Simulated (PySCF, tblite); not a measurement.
# C₇H₅ClO₂: Lewis adducts, NMR shifts, part 3 of 3

tblite 0.8.0 and PySCF 2.14.0. Atoms count from 0. The steps go on from the part before.

## 16. NMR shifts (C₇H₆ClO₂−): GIAO PBE0/pcSseg-1

Job settings and geometry (Å):

```
{"job": {"kind": "nmr", "xc": "PBE0", "basis": "pcSseg-1", "pop": false}, "charge": -1, "multiplicity": 1}
O      2.863869     0.566884    -0.724016
C      2.206193    -0.369840    -0.113120
O      2.582634    -0.492311     1.316359
C      0.669502    -0.184258    -0.121198
C     -0.197958    -1.020143     0.587934
C     -1.580145    -0.834706     0.543876
C     -2.091872     0.205017    -0.230304
Cl    -3.833565     0.446349    -0.299819
C     -1.254865     1.052865    -0.949862
C      0.124393     0.846506    -0.885923
H      3.112861     0.310823     1.398205
H      0.224678    -1.821722     1.200937
H     -2.258167    -1.481391     1.105750
H     -1.681286     1.860694    -1.549576
H      0.844730     1.476812    -1.418369
H      2.376860    -1.424438    -0.498183
```

With the program's defaults for keys left out, this is: GIAO PBE0/pcSseg-1 NMR shielding, non-relativistic, gas phase.

Standard output:

```text
coarse grid: 15120 points
cycle   1  E = -880.0092385792  dE =  1.682e+00  |g| = 1.092e+00  |ddm| = 4.108e+00
cycle   2  E = -874.3787882813  dE =  5.630e+00  |g| = 3.407e+00  |ddm| = 1.041e+01
cycle   3  E = -880.0091852847  dE = -5.630e+00  |g| = 9.573e-01  |ddm| = 1.036e+01
cycle   4  E = -880.2304583446  dE = -2.213e-01  |g| = 2.767e-01  |ddm| = 1.125e+00
cycle   5  E = -880.2408108203  dE = -1.035e-02  |g| = 2.155e-01  |ddm| = 6.548e-01
cycle   6  E = -880.2517675386  dE = -1.096e-02  |g| = 6.178e-02  |ddm| = 2.709e-01
cycle   7  E = -880.2525065636  dE = -7.390e-04  |g| = 3.107e-02  |ddm| = 1.211e-01
cycle   8  E = -880.2526888350  dE = -1.823e-04  |g| = 6.798e-03  |ddm| = 4.722e-02
cycle   9  E = -880.2526978123  dE = -8.977e-06  |g| = 2.289e-03  |ddm| = 9.128e-03
final grid: 144856 points
cycle  10  E = -880.3319875167  dE = -2.733e-05  |g| = 1.270e-02  |ddm| = 5.182e-02
cycle  11  E = -880.3319416890  dE =  4.583e-05  |g| = 1.997e-02  |ddm| = 4.243e-02
cycle  12  E = -880.3320168498  dE = -7.516e-05  |g| = 2.333e-03  |ddm| = 2.985e-02
cycle  13  E = -880.3320178435  dE = -9.937e-07  |g| = 6.283e-04  |ddm| = 3.473e-03
cycle  14  E = -880.3320179117  dE = -6.821e-08  |g| = 1.351e-04  |ddm| = 7.332e-04
cycle  15  E = -880.3320179153  dE = -3.596e-09  |g| = 4.115e-05  |ddm| = 1.694e-04
cycle  16  E = -880.3320179156  dE = -3.208e-10  |g| = 2.087e-05  |ddm| = 6.633e-05
converged SCF energy = -880.3320179156

GIAO shielding tensors (ppm)
atom      isotropic    diamagn.    paramagn.     s11        s22        s33       span
  0 O      178.905     400.947    -222.042     92.084    150.496    294.135    202.050
  1 C       83.061     229.592    -146.531     51.914     75.771    121.498     69.584
  2 O      179.571     390.812    -211.241      4.934    228.861    304.917    299.983
  3 C       15.073     261.795    -246.722    -69.587    -51.295    166.102    235.689
  4 C       49.276     251.249    -201.973    -50.434     31.043    167.220    217.654
  5 C       57.440     250.762    -193.322    -36.922     58.642    150.600    187.522
  6 C       49.561     256.260    -206.699    -44.810     83.029    110.465    155.276
  7 Cl     753.193    1145.843    -392.650    589.174    611.579   1058.825    469.651
  8 C       55.320     251.078    -195.758    -39.470     56.180    149.250    188.720
  9 C       47.992     250.138    -202.146    -54.849     21.216    177.611    232.460
 10 H       32.422      32.483      -0.061     27.527     30.354     39.385     11.858
 11 H       23.777      31.648      -7.871     20.041     22.603     28.687      8.646
 12 H       24.536      30.768      -6.232     20.221     24.360     29.025      8.804
 13 H       24.367      30.935      -6.568     20.073     24.067     28.960      8.888
 14 H       22.821      32.310      -9.489     18.397     21.211     28.856     10.459
 15 H       24.206      26.441      -2.235     21.194     22.475     28.950      7.755
```

Run time: 33 s. Hardware: 1 thread of Intel Xeon Platinum 8488C, shared host; peak memory 1.3 GiB.

No reference compound was run at this level, so shieldings alone are listed. Atoms listed in one row are averaged.

```tsv
atoms	environment	σ (ppm)
C3	carbon bonded to 3 C	15.1
C4, C9	carbon bonded to 2 C, H	48.6
C6	carbon bonded to 2 C, Cl	49.6
C5, C8	carbon bonded to 2 C, H	56.4
C1	carbon bonded to C, 2 O, H	83.1
H11, H14	hydrogen on a carbon bonded to 2 C	23.30
H15	hydrogen on a carbon bonded to C, 2 O	24.21
H12, H13	hydrogen on a carbon bonded to 2 C	24.45
H10	hydrogen on an oxygen bonded to C	32.42
O0	oxygen bonded to C	178.9
O2	oxygen bonded to C, H	179.6
Cl7	chlorine bonded to C	753
```

Ring of atoms C3, C4, C5, C6, C8, C9: NICS(0) -9.4, NICS(1) -11.4, NICS(1)zz -27.2 ppm (means of both faces).

## 17. NMR shifts (C8H8ClO2−): GIAO PBE0/pcSseg-1

Job settings and geometry (Å):

```
{"job": {"kind": "nmr", "xc": "PBE0", "basis": "pcSseg-1", "pop": false}, "charge": -1, "multiplicity": 1}
O      2.776143     0.768397    -0.682067
C      2.164420    -0.260226    -0.166472
O      2.529816    -0.456786     1.262476
C      0.615855    -0.106774    -0.156121
C     -0.236032    -0.932575     0.584299
C     -1.620828    -0.763226     0.551847
C     -2.153569     0.253034    -0.237983
Cl    -3.898151     0.475475    -0.290678
C     -1.333205     1.096685    -0.981253
C      0.048536     0.906482    -0.929315
H      3.006141     0.370779     1.403261
H      0.199700    -1.710457     1.217032
H     -2.283859    -1.405168     1.136587
H     -1.773898     1.893223    -1.585772
H      0.754817     1.545287    -1.470033
C      2.509180    -1.610571    -0.844533
H      3.605101    -1.712883    -0.827931
H      2.058194    -2.480895    -0.337368
H      2.169073    -1.589829    -1.892131
```

With the program's defaults for keys left out, this is: GIAO PBE0/pcSseg-1 NMR shielding, non-relativistic, gas phase.

Standard output:

```text
coarse grid: 17448 points
cycle   1  E = -919.2521492831  dE =  1.755e+00  |g| = 1.121e+00  |ddm| = 4.359e+00
cycle   2  E = -913.4666026926  dE =  5.786e+00  |g| = 3.450e+00  |ddm| = 1.062e+01
cycle   3  E = -919.2397349546  dE = -5.773e+00  |g| = 1.020e+00  |ddm| = 1.057e+01
cycle   4  E = -919.4854567253  dE = -2.457e-01  |g| = 3.062e-01  |ddm| = 1.133e+00
cycle   5  E = -919.4979334000  dE = -1.248e-02  |g| = 2.417e-01  |ddm| = 7.034e-01
cycle   6  E = -919.5119003222  dE = -1.397e-02  |g| = 6.528e-02  |ddm| = 3.063e-01
cycle   7  E = -919.5126991477  dE = -7.988e-04  |g| = 3.346e-02  |ddm| = 1.310e-01
cycle   8  E = -919.5129107225  dE = -2.116e-04  |g| = 8.008e-03  |ddm| = 4.917e-02
cycle   9  E = -919.5129230201  dE = -1.230e-05  |g| = 2.431e-03  |ddm| = 1.075e-02
cycle  10  E = -919.5129241039  dE = -1.084e-06  |g| = 8.835e-04  |ddm| = 3.478e-03
final grid: 166808 points
cycle  11  E = -919.5991085911  dE = -4.154e-05  |g| = 1.204e-02  |ddm| = 5.586e-02
cycle  12  E = -919.5990744420  dE =  3.415e-05  |g| = 1.793e-02  |ddm| = 3.633e-02
cycle  13  E = -919.5991374096  dE = -6.297e-05  |g| = 1.713e-03  |ddm| = 2.427e-02
cycle  14  E = -919.5991379112  dE = -5.016e-07  |g| = 5.419e-04  |ddm| = 2.784e-03
cycle  15  E = -919.5991379607  dE = -4.952e-08  |g| = 1.766e-04  |ddm| = 7.568e-04
cycle  16  E = -919.5991379663  dE = -5.594e-09  |g| = 4.807e-05  |ddm| = 2.288e-04
cycle  17  E = -919.5991379668  dE = -4.818e-10  |g| = 1.984e-05  |ddm| = 7.566e-05
converged SCF energy = -919.5991379668

GIAO shielding tensors (ppm)
atom      isotropic    diamagn.    paramagn.     s11        s22        s33       span
  0 O      184.213     401.636    -217.423    106.916    150.947    294.775    187.859
  1 C       83.609     228.033    -144.424     50.476     82.805    117.546     67.071
  2 O      164.660     391.385    -226.725      4.640    194.394    294.946    290.306
  3 C       13.248     260.076    -246.828    -69.957    -53.952    163.654    233.611
  4 C       48.974     251.265    -202.291    -49.424     31.062    165.285    214.709
  5 C       57.682     250.883    -193.201    -36.871     59.211    150.707    187.578
  6 C       49.435     256.511    -207.076    -44.633     82.656    110.282    154.915
  7 Cl     752.795    1145.859    -393.064    591.732    608.246   1058.408    466.676
  8 C       55.468     251.370    -195.902    -38.978     56.097    149.284    188.262
  9 C       47.634     249.903    -202.270    -55.696     24.418    174.179    229.874
 10 H       31.649      33.440      -1.791     27.529     28.795     38.623     11.093
 11 H       23.535      32.110      -8.575     19.664     21.727     29.214      9.549
 12 H       24.544      30.900      -6.356     20.185     24.457     28.990      8.805
 13 H       24.398      31.062      -6.664     20.075     24.254     28.864      8.788
 14 H       22.536      32.745     -10.209     18.411     20.309     28.887     10.476
 15 C      147.072     249.919    -102.846    128.720    135.949    176.548     47.829
 16 H       30.101      29.823       0.279     27.622     28.448     34.233      6.610
 17 H       29.630      30.799      -1.170     25.196     29.391     34.302      9.105
 18 H       30.786      30.255       0.531     27.823     29.818     34.716      6.893
```

Wall time 50 s (1 thread of Intel Xeon Platinum 8488C, shared host); peak memory 1.2 GiB.

No reference compound was run at this level, so shieldings alone are listed. Atoms listed in one row are averaged.

```tsv
atoms	environment	σ (ppm)
C3	carbon bonded to 3 C	13.2
C4, C9	carbon bonded to 2 C, H	48.3
C6	carbon bonded to 2 C, Cl	49.4
C5, C8	carbon bonded to 2 C, H	56.6
C1	carbon bonded to 2 C, 2 O	83.6
C15	carbon bonded to C, 3 H	147.1
H11, H14	hydrogen on a carbon bonded to 2 C	23.04
H12, H13	hydrogen on a carbon bonded to 2 C	24.47
H16, H17, H18	hydrogen on a carbon bonded to C	30.17
H10	hydrogen on an oxygen bonded to C	31.65
O2	oxygen bonded to C, H	164.7
O0	oxygen bonded to C	184.2
Cl7	chlorine bonded to C	753
```

Ring of atoms C3, C4, C5, C6, C8, C9: NICS(0) -9.4, NICS(1) -11.2, NICS(1)zz -26.8 ppm (means of both faces).

## 18. Spectra of the species

Job settings and geometry (Å):

```
{"job": {"kind": "la", "atoms": [1], "partners": ["H-", "CH3-"], "geom": {"xc": "PBE0", "basis": "ma-def2-SVP", "d3": "d3bj", "grid": 1}, "level": {"xc": "wB97X", "basis": "ma-def2-SVP", "d3": "d3bj"}, "spectra": true}, "charge": 0, "multiplicity": 1}
O      2.893145     0.603486    -0.533258
C      2.129865    -0.054620     0.130590
O      2.553855    -0.915544     1.067801
C      0.652292     0.000255     0.011342
C     -0.190404    -0.804502     0.786388
C     -1.571467    -0.713924     0.644878
C     -2.101876     0.188214    -0.277331
Cl    -3.822312     0.306950    -0.455786
C     -1.276284     0.997367    -1.059212
C      0.101385     0.897644    -0.909708
H      3.521114    -0.869827     1.076791
H      0.239852    -1.505246     1.503869
H     -2.238129    -1.336505     1.243770
H     -1.714270     1.695490    -1.774430
H      0.775607     1.516769    -1.505541
```

Standard output:

```text
nmr O=C(O)c1ccc(Cl)cc1 +0: GIAO PBE0/pcSseg-1 NMR shielding, non-relativistic, gas phase
nmr [O-][C@@H](O)c1ccc(Cl)cc1 -1: GIAO PBE0/pcSseg-1 NMR shielding, non-relativistic, gas phase
nmr C[C@]([O-])(O)c1ccc(Cl)cc1 -1: GIAO PBE0/pcSseg-1 NMR shielding, non-relativistic, gas phase
```

Run time: 1.9 min. Hardware: 1 thread of Intel Xeon Platinum 8488C, shared host; peak memory 1.2 GiB.

This step only lists the spectra that were run on the species above.

## 19. Outcome

The summary covers parts 1 to 3.

| quantity | value |
| --- | --- |
| strongest single infrared mode (GFN2-xTB) | 1757 cm⁻¹, 492 km/mol |
| zero-point energy (GFN2-xTB) | 63.8 kcal/mol |
| rotational constants (main isotopes) | 3.88, 0.55, 0.48 GHz |
| binding enthalpy (−ΔH), H- (wB97X-D3(BJ)/ma-def2-SVP) | 177.8 kJ/mol |
| binding enthalpy (−ΔH), CH3- (wB97X-D3(BJ)/ma-def2-SVP) | 248.4 kJ/mol |
| shieldings of C, H (PBE0/pcSseg-1, a mean where the table joins atoms) | C1 16.2, C6 32.3, C4 46.1, C5 50.1, C3 54.6, H11 23.0, H12 23.7, H10 25.4 ppm and more |

What this shows: All 39 modes are real, so the xTB geometry is a minimum. The strongest single mode, at 1757 cm⁻¹, moves mainly C1 and O0. Unscaled tight-binding wavenumbers are off by several per cent, some by more. Its intensities can rank the bands wrongly. Relaxing lowered the energy by 0.028 eV in 2 steps; the close pair that moved most is C4–H11, from 1.078 to 1.091 Å (PBE0/ma-def2-SVP). At wB97X-D3(BJ)/ma-def2-SVP the binding enthalpy (−ΔH) runs from 177.8 kJ/mol (H-) to 248.4 kJ/mol (CH3-). At PBE0/pcSseg-1: The largest span, 583 ppm, is at O0, where the paramagnetic term is -480 ppm. NICS(1)zz of -26 ppm above the planar ring from C3 marks a diatropic (aromatic) ring current.
